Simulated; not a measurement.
# Rb3N: which structure is lowest

2 trial structures of Rb3N are relaxed, then compared.


Computed with an electronic-structure code (DFT PBE, scalar-relativistic, plane waves, PAW, unless a step's input says otherwise).

3 further runs of the same task are left out: 3 set aside as unsound or not needed.

## 1. Starting point

The structure is hexagonal, space group P6/mmm (No. 191). The conventional cell has a = 5.302 Å, b = 5.302 Å, c = 5.596 Å, α = 90.00°, β = 90.00°, γ = 120.00°. Around Rb (site symmetry 6/mmm) lie 2 N at 2.80 Å. Around Rb (site symmetry -6m2) lie 3 Rb at 3.06 Å and 3 N at 3.06 Å. N (site symmetry 6/mmm) has 8 Rb at 2.80 to 3.06 Å as nearest neighbours.

As a file:

```
Rb N
1.0
     5.30226    0.00000    0.00000
    -2.65113    4.59190    0.00000
     0.00000    0.00000    5.59599
Rb N
3 1
Direct
  0.00000 0.00000 0.50000
  0.33333 0.66667 0.00000
  0.66667 0.33333 0.00000
  0.00000 0.00000 0.00000
```

This is candidate A: Li3N type (P6/mmm, No. 191).

## 2. A first look at the start (candidate A)

File input.yaml:

```yaml
crystal:
  lattice:
    - [5.3022646563, 0.0, 0.0]
    - [-2.6511323282, 4.5918958901, 0.0]
    - [0.0, 0.0, 5.5959901231]
  atoms:
    - { symbol: Rb, position: [0.0, 0.0, 0.5] }
    - { symbol: Rb, position: [0.3333333333, 0.6666666667, 0.0] }
    - { symbol: Rb, position: [0.6666666667, 0.3333333333, 0.0] }
    - { symbol: "N", position: [0.0, 0.0, 0.0] }
basis:
  ecutwfc: 420
kpoints:
  mp_grid: { grid: [6, 6, 4] }
hamiltonian:
  xc: pbe
scf:
  occupations: { method: gaussian, width: 0.1 }
  lower_state_search: "off"
output:
  forces: true
  stress: true
  eigenvalues: true
```

Launch:

```
$ dft run input.yaml --threads 1 --pin off --max-ram 2560MiB --backend cpu --events-out ev --progress --plain --runs-dir out
```

The log of the run, shortened:

```text
[...]
SCF converged after 9 iterations
Free energy (F): -10183.198800 eV
[...]
E sigma→0 (E₀):  -10183.191006 eV
Entropy (-TS):   -0.015586 eV (-3.897 meV/atom)
Fermi energy:    5.680034 eV
[...]
--- Forces (eV/Å), atoms counted from 1 ---
  atom   1  Rb     0.00000000    -0.00000000     0.00000000
  atom   2  Rb    -0.00000000     0.00000000     0.00000000
  atom   3  Rb     0.00000000    -0.00000000     0.00000000
  atom   4  N      0.00000000    -0.00000000     0.00000000
[...]
--- Stress (GPa, compression-positive) ---
        3.906055      -0.000000       0.000000
       -0.000000       3.906055       0.000000
        0.000000       0.000000       1.787331
  P = ⅓ Tr σ = 3.1998 GPa (31.998 kbar)
--- Band table (eV; the first three rows and the last of 21) ---
  k-point 0: bands = ["-22.6522", "-22.0607", "-21.9588", "-7.3127", "-7.3127", "-7.0075", "-6.2934", "-6.2749", "-6.2749", "-5.8644", "-5.6460", "-5.6460", "-5.4507", "4.3002", "5.2987", "5.2987", "5.8770", "9.1300", "9.1300", "9.5780"]
[...]
```

Run time: 1.8 s. Hardware: 1 thread of Intel Xeon 6975P-C (Granite Rapids), shared host; peak memory 0.41 GiB.

Read-out: pressure 3.2 GPa, largest force 0.00 eV/Å, gap on this mesh none (metal). By this gap the next run takes a mesh of 12×12×8.

## 3. The relaxation (candidate A)

File input.yaml:

```yaml
crystal:
  lattice:
    - [5.3022646563, 0.0, 0.0]
    - [-2.6511323282, 4.5918958901, 0.0]
    - [0.0, 0.0, 5.5959901231]
  atoms:
    - { symbol: Rb, position: [0.0, 0.0, 0.5] }
    - { symbol: Rb, position: [0.3333333333, 0.6666666667, 0.0] }
    - { symbol: Rb, position: [0.6666666667, 0.3333333333, 0.0] }
    - { symbol: "N", position: [0.0, 0.0, 0.0], spin: 0.6 }
basis:
  ecutwfc: 420
kpoints:
  mp_grid: { grid: [12, 12, 8] }
hamiltonian:
  xc: pbe
scf:
  occupations: { method: gaussian, width: 0.1 }
output:
  forces: true
  stress: true
  eigenvalues: true
  populations: true
magnetization:
  spin_polarized: true
relax:
  adjacent_minimum: "off"
  f_tol: 0.01
  max_steps: 80
  cell: { stress_tol: 0.05 }
```

Launch:

```
$ dft run input.yaml --threads 1 --pin off --max-ram 2560MiB --backend cpu --events-out ev --progress --plain --runs-dir out
```

The log of the run:

```text
Warning: RAYON_NUM_THREADS=1 ignored (pool sized by the plan → 1); use --threads N
Engine: dft, x86_64-unknown-linux-gnu
Pseudopotentials: kind: paw
Pseudopotential: Rb, paw, valence charge 9, recommended cutoff 420 eV (normal), Rb.paw
Pseudopotential: N, paw, valence charge 5, recommended cutoff 420 eV (normal), N.paw
Functional definition: PBE
  parameter kappa = 0.804
  parameter beta = 0.06672455060314922
  exchange = pbe_x(kappa = kappa, mu = beta*pi^2/3)
  correlation = pbe_c(beta = beta)
Crystal: 4 atoms, lattice volume = 136.248 Å³
Basis set: ecut = 420 eV, 2641 PW (Γ), exchange–correlation on 72×72×80 points (8 copies of the dense FFT grid, shifted against one another)
Bands: 21, of which v1, the nominal top of the filled ones, is band 16 counted from 1 (15 counted from 0)
Symmetry: 24 space group operations
Space group: P6/mmm (ITA 191), of the structure as read, at distance tolerance 5.1e-5 Å
Magnetic group: BNS 191.233 (UNI 1463), of the structure as read, at distance tolerance 5.1e-5 Å
k-points: 95 of 1152
Non-local potential: Rb, projectors of the file, l = 0: 3, l = 1: 2, l = 2: 2
Non-local potential: N, projectors of the file, l = 0: 2, l = 1: 2, l = 2: 1
PAW form: soft (Blöchl's): semilocal exchange-correlation on the pseudo side does not see the compensation charge
PAW one-centre angular grid: Rb, 110 points (default); XC on 64 Gauss nodes
PAW one-centre angular grid: N, 110 points (default); XC on 64 Gauss nodes
Initial density: superposition of atomic densities (chi_scale 0.1, normalization cell, long waves kept (reshape's long-wave potential 0.02 eV rms))
Starting moments: Σ|m| = 0.6 μB on 1 of 4 sites
Initial wavefunctions: pseudopotential atomic-orbital guess
Functional: x = pbe(κ = 0.804, μ = 0.2195149727645171), c = pbe(β = 0.06672455060314922)
SCF iter   1: F=—  HF=-10183.557470 eV  |F-HF|=—  |Δ(HF+E_count)|=         —  Δρ=1.58e-2 (↑1.58e-2 ↓1.45e-2)  dr2=1.27e0  dr2_m=3.87e-2  M=0.332 μB ∫|m|=0.554 μB  β_m=0.30  ethr=3.10e-3  ⟨swp⟩=6.7  Hψ=20546  notcnv=0
preconditioner: auto → Kerker (q_TF=auto, 2.143 Å⁻¹)  [metal: Δε(μ)=0.001 eV  Ē_g=12.051 eV  σ=0.100 eV  W_gap=0.00  n_scr=20 (ndim 8)  ℏωp=16.2 eV  f_vac=0.000  D(μ)=1.42/eV (n_scr^D=8)]
spin=Collinear: Kerker preconditioning applied to the charge; magnetization (m = ρ↑ − ρ↓) channel mixes plain (no charge-response kernel on spin).
SCF iter   2: F=—  HF=-10183.453843 eV  |F-HF|=—  |Δ(HF+E_count)|=   1.04e-1  Δρ=9.86e-3 (↑9.12e-3 ↓9.86e-3)  dr2=9.62e-1  dr2_m=2.39e-2  M=0.304 μB ∫|m|=0.524 μB  β_m=0.30  ethr=3.10e-3  ⟨swp⟩=1.7  Hψ=5811  notcnv=0  defer=10
SCF iter   3: F=—  HF=-10183.389198 eV  |F-HF|=—  |Δ(HF+E_count)|=   6.46e-2  Δρ=7.93e-3 (↑6.83e-3 ↓7.93e-3)  dr2=6.67e-1  dr2_m=1.49e-2  M=0.327 μB ∫|m|=0.538 μB  β_m=0.30  ethr=3.01e-3  ⟨swp⟩=1.0  Hψ=3874  notcnv=0  defer=11
SCF iter   4: F=—  HF=-10183.225131 eV  |F-HF|=—  |Δ(HF+E_count)|=   1.64e-1  Δρ=4.95e-3 (↑4.95e-3 ↓4.04e-3)  dr2=4.13e-2  dr2_m=1.88e-2  M=0.455 μB ∫|m|=0.633 μB  β_m=1.00  ethr=2.08e-3  ⟨swp⟩=3.1  Hψ=6174  notcnv=0  defer=27
SCF iter   5: F=—  HF=-10183.248292 eV  |F-HF|=—  |Δ(HF+E_count)|=   2.32e-2  Δρ=2.66e-3 (↑2.66e-3 ↓2.45e-3)  dr2=2.71e-2  dr2_m=3.95e-3  M=0.453 μB ∫|m|=0.699 μB  β_m=1.00  ethr=1.29e-4  ⟨swp⟩=2.1  Hψ=6169  notcnv=0  defer=85
SCF iter   6: F=—  HF=-10183.254783 eV  |F-HF|=—  |Δ(HF+E_count)|=   6.49e-3  Δρ=1.12e-3 (↑1.12e-3 ↓9.02e-4)  dr2=9.20e-3  dr2_m=6.05e-4  M=0.442 μB ∫|m|=0.734 μB  β_m=1.00  ethr=8.46e-5  ⟨swp⟩=2.0  Hψ=4847  notcnv=0  defer=89
SCF iter   7: F=—  HF=-10183.255509 eV  |F-HF|=—  |Δ(HF+E_count)|=   7.26e-4  Δρ=7.47e-4 (↑7.01e-4 ↓7.47e-4)  dr2=2.23e-3  dr2_m=2.69e-4  M=0.444 μB ∫|m|=0.763 μB  β_m=1.00  ethr=2.88e-5  ⟨swp⟩=1.9  Hψ=4387  notcnv=0  defer=89
SCF iter   8: F=—  HF=-10183.257581 eV  |F-HF|=—  |Δ(HF+E_count)|=   2.07e-3  Δρ=2.88e-4 (↑2.71e-4 ↓2.88e-4)  dr2=4.50e-4  dr2_m=4.92e-5  M=0.437 μB ∫|m|=0.781 μB  β_m=1.00  ethr=6.96e-6  ⟨swp⟩=2.9  Hψ=6497  notcnv=0  defer=89
SCF iter   9: F=—  HF=-10183.258339 eV  |F-HF|=—  |Δ(HF+E_count)|=   7.58e-4  Δρ=2.63e-4 (↑1.92e-4 ↓2.63e-4)  dr2=1.45e-4  dr2_m=2.91e-5  M=0.435 μB ∫|m|=0.794 μB  β_m=1.00  ethr=1.41e-6  ⟨swp⟩=2.0  Hψ=4591  notcnv=0  defer=89
SCF iter  10: F=—  HF=-10183.259035 eV  |F-HF|=—  |Δ(HF+E_count)|=   6.96e-4  Δρ=1.17e-4 (↑9.40e-5 ↓1.17e-4)  dr2=1.43e-5  dr2_m=1.12e-5  M=0.433 μB ∫|m|=0.802 μB  β_m=1.00  ethr=4.52e-7  ⟨swp⟩=2.1  Hψ=6170  notcnv=0  defer=89
SCF iter  11: F=—  HF=-10183.259329 eV  |F-HF|=—  |Δ(HF+E_count)|=   2.94e-4  Δρ=9.09e-5 (↑6.38e-5 ↓9.09e-5)  dr2=1.42e-5  dr2_m=5.22e-6  M=0.432 μB ∫|m|=0.808 μB  β_m=0.30  ethr=4.46e-8  ⟨swp⟩=2.5  Hψ=6122  notcnv=0  defer=106
Mixer restart at iter 11: flushing history
spin-set hold released at iteration 11 (site moments contracting): the magnetisation degrees of freedom join the quasi-Newton model from the next iteration; the mixer history was flushed
SCF iter  12: F=—  HF=-10183.259501 eV  |F-HF|=—  |Δ(HF+E_count)|=   1.72e-4  Δρ=7.85e-5 (↑6.46e-5 ↓7.85e-5)  dr2=9.51e-6  dr2_m=5.05e-6  M=0.432 μB ∫|m|=0.809 μB  β_m=0.65  ethr=4.45e-8  ⟨swp⟩=2.0  Hψ=4628  notcnv=0  defer=106
SCF iter  13: F=—  HF=-10183.259665 eV  |F-HF|=—  |Δ(HF+E_count)|=   1.64e-4  Δρ=7.73e-5 (↑2.06e-5 ↓7.73e-5)  dr2=1.68e-5  dr2_m=2.64e-6  M=0.431 μB ∫|m|=0.816 μB  β_m=0.81  ethr=2.97e-8  ⟨swp⟩=2.3  Hψ=6450  notcnv=0  defer=106
SCF iter  14: F=—  HF=-10183.259667 eV  |F-HF|=—  |Δ(HF+E_count)|=   1.80e-6  Δρ=3.59e-5 (↑3.59e-5 ↓3.09e-5)  dr2=3.24e-6  dr2_m=1.07e-6  M=0.431 μB ∫|m|=0.817 μB  β_m=0.90  ethr=2.97e-8  ⟨swp⟩=2.0  Hψ=4588  notcnv=0  defer=106
SCF iter  15: F=—  HF=-10183.259669 eV  |F-HF|=—  |Δ(HF+E_count)|=   2.73e-6  Δρ=9.75e-6 (↑7.12e-6 ↓9.75e-6)  dr2=1.23e-6  dr2_m=4.80e-9  M=0.430 μB ∫|m|=0.820 μB  β_m=0.95  ethr=1.01e-8  ⟨swp⟩=2.0  Hψ=6007  notcnv=0  defer=106
SCF iter  16: F=—  HF=-10183.259669 eV  |F-HF|=—  |Δ(HF+E_count)|=   7.85e-8  Δρ=5.00e-6 (↑5.00e-6 ↓3.13e-6)  dr2=1.75e-7  dr2_m=1.11e-8  M=0.430 μB ∫|m|=0.820 μB  β_m=0.98  ethr=3.85e-9  ⟨swp⟩=1.7  Hψ=4269  notcnv=0  defer=107
iter 17 did not close the SCF: its close was put off until two iterations running show no level that it waits for move by more than its bar (scf_convergence_deferred on its scf_iter line)
SCF iter  17: F=-10183.259669 eV  HF=-10183.259669 eV  |F-HF|=1.32e-9  |Δ(HF+E_count)|=   3.18e-8  Δρ=1.34e-6 (↑1.34e-6 ↓5.48e-7)  dr2=9.22e-9  dr2_m=5.37e-10  M=0.430 μB ∫|m|=0.820 μB  β_m=0.99  ethr=3.13e-10  ⟨swp⟩=8.3  Hψ=18430  notcnv=0
iter 18 did not close the SCF: its close was put off until two iterations running show no level that it waits for move by more than its bar (scf_convergence_deferred on its scf_iter line)
SCF iter  18: F=-10183.259669 eV  HF=-10183.259669 eV  |F-HF|=1.09e-10  |Δ(HF+E_count)|=   4.71e-9  Δρ=3.17e-7 (↑3.17e-7 ↓2.76e-7)  dr2=1.22e-9  dr2_m=3.07e-11  M=0.430 μB ∫|m|=0.820 μB  β_m=0.99  ethr=2.88e-11  ⟨swp⟩=1.6  Hψ=11061  notcnv=0
SCF iter  19: F=-10183.259669 eV  HF=-10183.259669 eV  |F-HF|=5.64e-11  |Δ(HF+E_count)|=  5.18e-10  Δρ=1.02e-7 (↑9.57e-8 ↓1.02e-7)  dr2=1.36e-10  dr2_m=3.51e-12  M=0.430 μB ∫|m|=0.820 μB  ethr=3.80e-12  ⟨swp⟩=1.0  Hψ=10786  notcnv=0
SCF 1 converged in 19 iterations: F = -10183.259669 eV  dr2 = 1.36e-10
relax step   1: F+E_penalty+E_count = -10183.25966931 eV  Δ(F+E_penalty+E_count) = +0.000e0 eV  max|allowed force component| = 2.174e-16 eV/Å  Δτ_max = 0.0000 Å  P = +3.413 GPa  Ω = 136.248 Å³  (19 SCF iters, dr2 threshold 1.00e-7 eV, accepted)
[... from here on, the SCF cycles and remarks between the steps are left out ...]
relax step   2: F+E_penalty+E_count = -10183.49280156 eV  Δ(F+E_penalty+E_count) = -2.331e-1 eV  max|allowed force component| = 8.789e-17 eV/Å  Δτ_max = 0.0000 Å  P = +0.868 GPa  Ω = 154.235 Å³  energy of the carried Pulay correction = -7.109e-3 eV  (11 SCF iters, dr2 threshold 4.00e-7 eV, accepted)
relax step   3: F+E_penalty+E_count = -10183.51784429 eV  Δ(F+E_penalty+E_count) = -2.504e-2 eV  max|allowed force component| = 5.551e-17 eV/Å  Δτ_max = 0.0000 Å  P = +0.197 GPa  Ω = 161.414 Å³  energy of the carried Pulay correction = -9.759e-3 eV  (10 SCF iters, dr2 threshold 4.00e-7 eV, accepted)
relax step   4: F+E_penalty+E_count = -10183.52021547 eV  Δ(F+E_penalty+E_count) = -2.371e-3 eV  max|allowed force component| = 1.619e-16 eV/Å  Δτ_max = 0.0000 Å  P = +0.087 GPa  Ω = 162.767 Å³  energy of the carried Pulay correction = -1.033e-2 eV  (8 SCF iters, dr2 threshold 2.46e-7 eV, accepted)
relax step   5: F+E_penalty+E_count = -10183.52018058 eV  Δ(F+E_penalty+E_count) = +3.490e-5 eV  max|allowed force component| = 1.619e-16 eV/Å  Δτ_max = 0.0000 Å  P = +0.000 GPa  Ω = 163.883 Å³  energy of the carried Pulay correction = -1.073e-2 eV  (8 SCF iters, dr2 threshold 2.95e-8 eV, accepted)
relax step   6: F+E_penalty+E_count = -10183.54813458 eV  Δ(F+E_penalty+E_count) = -2.795e-2 eV  max|allowed force component| = 1.249e-16 eV/Å  Δτ_max = 0.0000 Å  P = +0.206 GPa  Ω = 163.883 Å³  stress off target by 2.46e-1 GPa  SCF on the basis re-selected at this cell (its energy is not comparable with the rows above)  (9 SCF iters)
relax step   7: F+E_penalty+E_count = -10183.54941118 eV  Δ(F+E_penalty+E_count) = -1.277e-3 eV  max|allowed force component| = 1.480e-16 eV/Å  Δτ_max = 0.0000 Å  P = +0.033 GPa  Ω = 166.609 Å³  energy of the carried Pulay correction = -1.006e-3 eV  (8 SCF iters, dr2 threshold 1.51e-7 eV, accepted)
relax step   8: F+E_penalty+E_count = -10183.55042387 eV  Δ(F+E_penalty+E_count) = -1.013e-3 eV  max|allowed force component| = 1.804e-16 eV/Å  Δτ_max = 0.0000 Å  P = +0.034 GPa  Ω = 166.609 Å³  stress off target by 4.62e-2 GPa  SCF on the basis re-selected at this cell (its energy is not comparable with the rows above)  (7 SCF iters)
basis re-selected at this cell: Δ(F+E_penalty+E_count) = -1.013e-3 eV, ΔP = +0.001 GPa vs the last step (what re-selecting the basis moved, of the pressure what is left beyond the Pulay correction that the steps carried, after the strain that the cell walked since its last selection, with what the two solves' SCF thresholds leave and, on support functions, any second-order correction that the steps lacked; it is no measure of the basis error at this ecutwfc). This SCF's stress stands 4.62e-2 GPa from its target on what of the cell is left free (relax.cell.stress_tol is 5.00e-2 GPa) and its largest allowed force component is 1.80e-16 eV/Å (relax.f_tol is 1.00e-2 eV/Å): within both
SCF converged after 7 iterations
Magnetization: 0.4578 μB (16.2289 up, 15.7711 down)
Absolute magnetization: 0.9829 μB (∫|ρ↑−ρ↓|, with the PAW one-centre terms)
Spin contamination: 0.1468 ħ² per cell (⟨S²⟩ above its minimum at these occupations)
Per-site moments (μB) at R_I (Å): [(0.013807075501443175, 1.1921815685260126), (-0.015478641451728201, 1.3739567590416506), (-0.015478641451728259, 1.3739567590416506), (0.6464705775415253, 1.1921815685260126)]
Free energy (F): -10183.550424 eV
Harris-Foulkes:  -10183.550424 eV  (|F-HF|=7.28e-12)
Internal energy: -10183.544537 eV  (E = F + TS)
E sigma→0 (E₀):  -10183.547480 eV
Entropy (-TS):   -0.005887 eV (-1.472 meV/atom)
Fermi energy:    4.304444 eV
--- Per-component energies (eV) ---
  E_band       = -278.884446
  E_kinetic    = 700.303732
  E_local      = -2149.420496  (includes V_loc(G=0)·N_el)
  E_nonlocal   = 566.603499
  E_hartree    = 608.304531
  E_xc         = -450.013927
  E_vxc        = -484.602648  (∫ρ·V_xc dr)
  E_paw        = -7979.951613  (= ΣΔE_a)
  E_vpaw       = -128.377779  (= ΣTr[D̂ρ^β])
  E_aug_tail   = 0.000081  (compensation charges beyond the density's cutoff)
  E_ewald      = -1479.370342
  E_smearing   = -0.005887  (= −TS)
  E_closure    = 0.000000  (closes the sum)
  Σ components = -10183.550424   (vs F -10183.550424, Δ=0.00e0)
--- Forces (eV/Å), atoms counted from 1 ---
  atom   1  Rb    -0.00000000     0.00000000     0.00000000
  atom   2  Rb     0.00000000     0.00000000    -0.00000000
  atom   3  Rb    -0.00000000    -0.00000000     0.00000000
  atom   4  N     -0.00000000    -0.00000000     0.00000000
  max |Σ_I F_I| component: 1.85e-17 eV/Å
--- Stress (GPa, compression-positive) ---
        0.046217       0.000000       0.000000
        0.000000       0.046217       0.000000
        0.000000       0.000000       0.008589
  P = ⅓ Tr σ = 0.0337 GPa (0.337 kbar)
--- Band table (eV; the first three rows and the last of 190) ---
  k-point 0 ↑: bands = ["-24.2187", "-23.9481", "-23.3678", "-8.6728", "-8.6728", "-8.4590", "-8.0986", "-7.7488", "-7.7488", "-7.5502", "-7.5502", "-7.3353", "-7.3288", "3.1094", "3.5350", "3.6350", "3.6350", "7.4898", "7.5335", "7.5335", "7.8889"]
  k-point 1 ↑: bands = ["-24.2186", "-23.9481", "-23.3678", "-8.6726", "-8.6726", "-8.4602", "-8.0999", "-7.7429", "-7.7429", "-7.6426", "-7.5561", "-7.5561", "-6.9955", "3.1056", "3.5328", "3.6163", "3.6163", "7.2037", "7.2037", "7.2603", "8.0157"]
  k-point 2 ↑: bands = ["-24.2184", "-23.9480", "-23.3677", "-8.6721", "-8.6721", "-8.4619", "-8.1031", "-7.8910", "-7.7267", "-7.7267", "-7.5721", "-7.5721", "-6.6837", "2.9545", "3.5727", "3.5727", "3.7241", "6.6706", "6.8301", "6.8301", "8.3915"]
  k-point 94 ↓: bands = ["-24.0964", "-24.0964", "-23.3567", "-8.9443", "-8.3190", "-8.3190", "-8.2100", "-8.2100", "-7.6093", "-7.6093", "-7.6062", "-7.5182", "-5.7208", "3.8315", "3.8380", "3.8380", "5.4240", "5.4240", "6.2262", "7.2655", "7.2655"]
--- Relaxed structure (6 steps of the walk, 6 accepted, 2 SCFs on fresh bases) ---
  F+E_penalty+E_count = -10183.55042387 eV   max|allowed force component| = 1.804e-16 eV/Å   (the final SCF, on the basis selected at the relaxed cell)
  cell:  # Å, volume = 166.6090 Å³
    - [5.769122215909839, 3.1409338779076134e-11, 0.0]
    - [-2.8845611079821203, 4.996206396499389, 0.0]
    - [0.0, 0.0, 5.780274271641273]
  atoms:
    - { symbol: Rb, position: [-7.303007582476088e-35, 6.203911073622191e-35, 0.5] }
    - { symbol: Rb, position: [0.3333333333333333, 0.6666666666666666, 0.0] }
    - { symbol: Rb, position: [0.6666666666666667, 0.3333333333333333, 0.0] }
    - { symbol: N, position: [-6.299604524759963e-35, 1.2145685059576263e-34, 0.0] }
--- Löwdin populations: 4 sites ---
  site symbol       q [e]    m [muB]
     0     Rb      8.5672    -0.1594
     1     Rb      8.4073    -0.0479
     2     Rb      8.4073    -0.0479
     3      N      6.2425     0.7415
  spilling = 0.011741 (of n_electrons = 32.000000)
```

Wall time 2.4 min (1 thread of Intel Xeon 6975P-C (Granite Rapids), shared host); peak memory 0.83 GiB.

The steps of the relaxation:

| step | E - E(step 1) (eV/cell) | largest force component (eV/Å) | pressure (GPa) | volume (Å³) |
| --- | --- | --- | --- | --- |
| 1 | 0.0000 | 0.0000 | 3.41 | 136.25 |
| 2 | -0.2331 | 0.0000 | 0.87 | 154.24 |
| 3 | -0.2582 | 0.0000 | 0.20 | 161.41 |
| 4 | -0.2605 | 0.0000 | 0.09 | 162.77 |
| 5 | -0.2605 | 0.0000 | 0.00 | 163.88 |
| 6 | -0.2885 | 0.0000 | 0.21 | 163.88 |
| 7 | -0.2897 | 0.0000 | 0.03 | 166.61 |
| 8 | -0.2908 | 0.0000 | 0.03 | 166.61 |

Step 1 is the start. Steps 6, 8 each repeat the geometry before them on a plane-wave basis chosen anew, so the energy can jump there without any move.

|  | before | after | change |
| --- | --- | --- | --- |
| a (Å) | 5.302 | 5.769 | +8.8 % |
| b (Å) | 5.302 | 5.769 | +8.8 % |
| c (Å) | 5.596 | 5.780 | +3.3 % |
| volume (Å³/atom) | 34.06 | 41.65 | +22.3 % |
| shortest distance (Å) | 2.798 | 2.890 | +3.3 % |
| space group (0.01 Å) | P6/mmm | P6/mmm | same |

The run keeps the 24 symmetry operations of the start, so it could not have lowered the symmetry.

By site:

| atom | moment in the atom's sphere (μB) | Löwdin electrons |
| --- | --- | --- |
| Rb1 | 0.01 | 8.57 |
| Rb2 | -0.02 | 8.41 |
| Rb3 | -0.02 | 8.41 |
| N4 | 0.65 | 6.24 |

The Löwdin counts miss 0.38 of the 32 electrons, which the atomic orbitals do not span, so they are no charges.

## 4. Second relaxation (candidate A)

Edit input.yaml of step 3 so:

```diff
@@ -2,5 +2,5 @@
   lattice:
-    - [5.3022646563, 0.0, 0.0]
-    - [-2.6511323282, 4.5918958901, 0.0]
-    - [0.0, 0.0, 5.5959901231]
+    - [5.7691222159, 0.0, 0.0]
+    - [-2.884561108, 4.9962063965, 0.0]
+    - [0.0, 0.0, 5.7802742716]
   atoms:
@@ -9,3 +9,3 @@
     - { symbol: Rb, position: [0.6666666667, 0.3333333333, 0.0] }
-    - { symbol: "N", position: [0.0, 0.0, 0.0], spin: 0.6 }
+    - { symbol: "N", position: [0.0, 0.0, 0.0], spin: 0.71 }
 basis:
```

Launch:

```
$ dft run input.yaml --threads 1 --pin off --max-ram 2560MiB --backend cpu --events-out ev --progress --plain --runs-dir out
```

The log of the run, shortened:

```text
Warning: RAYON_NUM_THREADS=1 ignored (pool sized by the plan → 1); use --threads N
[...]
[... 4 set-up lines as earlier in the session ...]
[...]
Crystal: 4 atoms, lattice volume = 166.609 Å³
[...]
    - [0.0, 0.0, 5.7802742716]
  atoms:
    - { symbol: Rb, position: [0.0, 0.0, 0.5] }
    - { symbol: Rb, position: [0.33333333333333326, 0.6666666666666666, 0.0] }
    - { symbol: Rb, position: [0.6666666666666669, 0.3333333333333333, 0.0] }
    - { symbol: N, position: [0.0, 0.0, 0.0] }
--- Löwdin populations: 4 sites ---
  site symbol       q [e]    m [muB]
     0     Rb      8.5672    -0.1594
     1     Rb      8.4073    -0.0479
     2     Rb      8.4073    -0.0479
     3      N      6.2425     0.7415
  spilling = 0.011741 (of n_electrons = 32.000000)
```

Run time: 45 s. Hardware: 1 thread of Intel Xeon 6975P-C (Granite Rapids), shared host; peak memory 0.81 GiB.

The steps of the relaxation:

| step | energy from step 1 (eV/cell) | largest force component (eV/Å) | pressure (GPa) | volume (Å³) |
| --- | --- | --- | --- | --- |
| 1 | 0.0000 | 0.0000 | 0.03 | 166.61 |
| 2 | 0.0000 | 0.0000 | 0.03 | 166.61 |

Step 1 is the start. Step 2 repeats the geometry before it on a plane-wave basis chosen anew for that cell, so its energy need not be comparable with the rows above.

|  | before | after | change |
| --- | --- | --- | --- |
| a (Å) | 5.769 | 5.769 | 0.0 % |
| b (Å) | 5.769 | 5.769 | 0.0 % |
| c (Å) | 5.780 | 5.780 | 0.0 % |
| volume (Å³/atom) | 41.65 | 41.65 | 0.0 % |
| shortest distance (Å) | 2.890 | 2.890 | 0.0 % |
| space group (0.01 Å) | P6/mmm | P6/mmm | same |

Forces and stress were held to the start's 24 operations: a distortion of lower symmetry was not tested.

Site by site:

| atom | moment in the atom's sphere (μB) | Löwdin electrons |
| --- | --- | --- |
| Rb1 | 0.01 | 8.57 |
| Rb2 | -0.02 | 8.41 |
| Rb3 | -0.02 | 8.41 |
| N4 | 0.65 | 6.24 |

The Löwdin counts miss 0.38 of the 32 electrons, which the atomic orbitals do not span, so they are no charges.

(Continued in part 2 of 4.)
